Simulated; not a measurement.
# KMgH3: one candidate structure, part 2 of 2

Where does KMgH3 go from the start given, hexagonal perovskite (2H) type (P6_3/mmc, No. 194)?

DFT PBE, scalar-relativistic, plane waves, PAW. Earlier steps stand in the parts before.

### 4 The relaxation

The input, input.yaml:

```yaml
crystal:
  lattice:
    - [5.8845033431, 0.0, 0.0]
    - [-2.9422516715, 5.0961293838, 0.0]
    - [0.0, 0.0, 5.20778595]
  atoms:
    - { symbol: K, position: [0.3333333333, 0.6666666667, 0.75] }
    - { symbol: K, position: [0.6666666667, 0.3333333333, 0.25] }
    - { symbol: Mg, position: [0.0, 0.0, 0.5] }
    - { symbol: Mg, position: [0.0, 0.0, 0.0] }
    - { symbol: H, position: [0.1468458661, 0.2936917322, 0.25] }
    - { symbol: H, position: [0.8531541339, 0.1468458661, 0.75] }
    - { symbol: H, position: [0.8531541339, 0.7063082678, 0.75] }
    - { symbol: H, position: [0.1468458661, 0.8531541339, 0.25] }
    - { symbol: H, position: [0.7063082678, 0.8531541339, 0.25] }
    - { symbol: H, position: [0.2936917322, 0.1468458661, 0.75] }
basis:
  ecutwfc: 420
kpoints:
  mp_grid: { grid: [6, 6, 6] }
hamiltonian:
  xc: pbe
scf:
  occupations: { method: gaussian, width: 0.02 }
output:
  forces: true
  stress: true
  eigenvalues: true
relax:
  adjacent_minimum: "off"
  f_tol: 0.01
  max_steps: 80
  cell: { stress_tol: 0.05 }
```

Launch:

```bash
dft run input.yaml --threads 1 --pin off --max-ram 2560MiB --backend cpu --events-out ev --progress --plain --runs-dir out
```

The log of the run, shortened:

```text
Warning: RAYON_NUM_THREADS=1 ignored (pool sized by the plan → 1); use --threads N
[...]
Pseudopotentials: kind: paw
Pseudopotential: K, paw, valence charge 9, recommended cutoff 420 eV (normal), K.paw
Pseudopotential: Mg, paw, valence charge 10, recommended cutoff 420 eV (normal), Mg.paw
Pseudopotential: H, paw, valence charge 1, recommended cutoff 420 eV (normal), H.paw
Functional definition: PBE
[...]
Crystal: 10 atoms, lattice volume = 156.172 Å³
Basis set: ecut = 420 eV, 3029 PW (Γ), exchange–correlation on 80×80×72 points (8 copies of the dense FFT grid, shifted against one another)
Bands: 32, of which v1, the nominal top of the filled ones, is band 22 counted from 1 (21 counted from 0)
Symmetry: 24 space group operations
Space group: P63/mmc (ITA 194), of the structure as read, at distance tolerance 5.4e-5 Å
k-points: 28 of 216
[...]
  cell:  # Å, volume = 156.9648 Å³
    - [5.898181575428153, -2.8934605923849734e-11, 0.0]
    - [-2.949090787689019, 5.107975080468571, 0.0]
    - [0.0, 0.0, 5.209971443202961]
  atoms:
    - { symbol: K, position: [0.33333333333333326, 0.6666666666666666, 0.7499999999999999] }
    - { symbol: K, position: [0.6666666666666666, 0.33333333333333326, 0.24999999999999997] }
    - { symbol: Mg, position: [-5.944724961606505e-21, 2.127501267784718e-20, 0.49999999999999994] }
    - { symbol: Mg, position: [-5.944724961606507e-21, 2.1275012677847172e-20, 3.852264752554529e-37] }
    - { symbol: H, position: [0.14638924447731508, 0.29277848895463016, 0.24999999999999997] }
    - { symbol: H, position: [0.8536107555226847, 0.14638924447731508, 0.7499999999999999] }
    - { symbol: H, position: [0.8536107555226846, 0.7072215110453698, 0.7499999999999999] }
    - { symbol: H, position: [0.14638924447731494, 0.8536107555226846, 0.24999999999999997] }
    - { symbol: H, position: [0.7072215110453697, 0.8536107555226848, 0.24999999999999997] }
    - { symbol: H, position: [0.2927784889546301, 0.14638924447731508, 0.7499999999999999] }
```

Wall time 51 s (1 thread of Arm Neoverse N1, shared host); peak memory 0.43 GiB.

The steps of the relaxation:

```csv
step,energy from step 1 (eV/cell),largest force component (eV/Å),pressure (GPa),volume (Å³)
1,0.0000,0.0079,0.07,156.17
2,0.0000,0.0089,0.05,156.86
3,0.0000,0.0018,0.02,156.96
4,-0.0003,0.0018,0.02,156.96
```

Step 1 is the start. Step 4 repeats the geometry before it on a plane-wave basis chosen anew for that cell, so its energy need not be comparable with the rows above.

|  | before | after | change |
| --- | --- | --- | --- |
| a (Å) | 5.885 | 5.898 | +0.2 % |
| b (Å) | 5.885 | 5.898 | +0.2 % |
| c (Å) | 5.208 | 5.210 | 0.0 % |
| volume (Å³/atom) | 15.62 | 15.70 | +0.5 % |
| shortest distance (Å) | 1.984 | 1.983 | 0.0 % |
| space group (0.01 Å) | P6_3/mmc | P6_3/mmc | same |

Forces and stress were held to the start's 24 operations: a distortion of lower symmetry was not tested.

### 5 Changed: structure, occupations.width 0.2, spin_polarized true

The input, input.yaml:

```yaml
crystal:
  lattice:
    - [5.8981815754, 0.0, 0.0]
    - [-2.9490907877, 5.1079750805, 0.0]
    - [0.0, 0.0, 5.2099714432]
  atoms:
    - { symbol: K, position: [0.3333333333, 0.6666666667, 0.75] }
    - { symbol: K, position: [0.6666666667, 0.3333333333, 0.25] }
    - { symbol: Mg, position: [0.0, 0.0, 0.5] }
    - { symbol: Mg, position: [0.0, 0.0, 0.0] }
    - { symbol: H, position: [0.1463892445, 0.292778489, 0.25] }
    - { symbol: H, position: [0.8536107555, 0.1463892445, 0.75] }
    - { symbol: H, position: [0.8536107555, 0.707221511, 0.75] }
    - { symbol: H, position: [0.1463892445, 0.8536107555, 0.25] }
    - { symbol: H, position: [0.707221511, 0.8536107555, 0.25] }
    - { symbol: H, position: [0.292778489, 0.1463892445, 0.75] }
basis:
  ecutwfc: 420
kpoints:
  mp_grid: { grid: [6, 6, 6] }
hamiltonian:
  xc: pbe
scf:
  occupations: { method: gaussian, width: 0.2 }
output:
  forces: true
  eigenvalues: true
  stress: true
magnetization:
  spin_polarized: true
```

Launch:

```bash
dft run input.yaml --threads 1 --pin off --max-ram 2560MiB --backend cpu --events-out ev --progress --plain --runs-dir out
```

The log of the run, shortened:

```text
Warning: RAYON_NUM_THREADS=1 ignored (pool sized by the plan → 1); use --threads N
[...]
[... 5 set-up lines as earlier in the session ...]
[...]
Crystal: 10 atoms, lattice volume = 156.965 Å³
Basis set: ecut = 420 eV, 3041 PW (Γ), exchange–correlation on 80×80×72 points (8 copies of the dense FFT grid, shifted against one another)
Bands: 32, of which v1, the nominal top of the filled ones, is band 22 counted from 1 (21 counted from 0)
[... 2 set-up lines as earlier in the session ...]
k-points: 28 of 216
[...]
Free energy (F): -7020.441560 eV
[...]
E sigma→0 (E₀):  -7020.441560 eV
Fermi energy:    3.436195 eV
[...]
--- Forces (eV/Å), atoms counted from 1 ---
  atom   1  K      0.00000000     0.00000000     0.00000000
  atom   2  K     -0.00000000    -0.00000000     0.00000000
  atom   3  Mg     0.00000000     0.00000000    -0.00000000
  atom   4  Mg    -0.00000000     0.00000000     0.00000000
  atom   5  H     -0.00000000     0.00180710     0.00000000
  atom   6  H     -0.00156500     0.00090355     0.00000000
  atom   7  H      0.00000000    -0.00180710     0.00000000
  atom   8  H      0.00156500    -0.00090355     0.00000000
[...]
--- Stress (GPa, compression-positive) ---
        0.014123       0.000000       0.000000
        0.000000       0.014123       0.000000
        0.000000       0.000000       0.031024
  P = ⅓ Tr σ = 0.0198 GPa (0.198 kbar)
--- Band table (eV; the first three rows and the last of 56) ---
[...]
```

Run time: 18 s. Hardware: 1 thread of Arm Neoverse N1, shared host; peak memory 0.48 GiB.

| run | ending | energy change | pressure (GPa) | gap (eV) | force (eV/Å) | cycles | time |
| --- | --- | --- | --- | --- | --- | --- | --- |
| step 4 | converged | 0 | 0.0 | 3.36 | 0.00 | - | 51 s |
| variant | converged | 0.0 meV/atom (σ→0) | 0.0 | 3.36 | 0.00 | 9 | 18 s |


### 6 Results

What follows sums up all 2 parts. Changes of volume or cell count from the first structure of part 1.

Formation energies count from the elements, computed with the same settings in runs not shown here.

| quantity | value |
| --- | --- |
| cell | a = 5.898 Å, b = 5.898 Å, c = 5.210 Å, α = 90.00°, β = 90.00°, γ = 120.00° |
| space group | P6_3/mmc (No. 194) |
| volume | 15.70 Å³/atom |
| gap on the mesh | 3.36 eV |
| formation energy from the elements | -0.204 eV/atom |

**Reading.** The space group stayed P6_3/mmc, and from the first guess the volume went from 13.16 to 15.70 Å³/atom. With -0.20 eV/atom it lies under the elements, which doesn't yet make it stable against other compounds of them.

These are semilocal Kohn-Sham gaps, which aren't the measured quantity. Such gaps usually fall short of the measured ones.
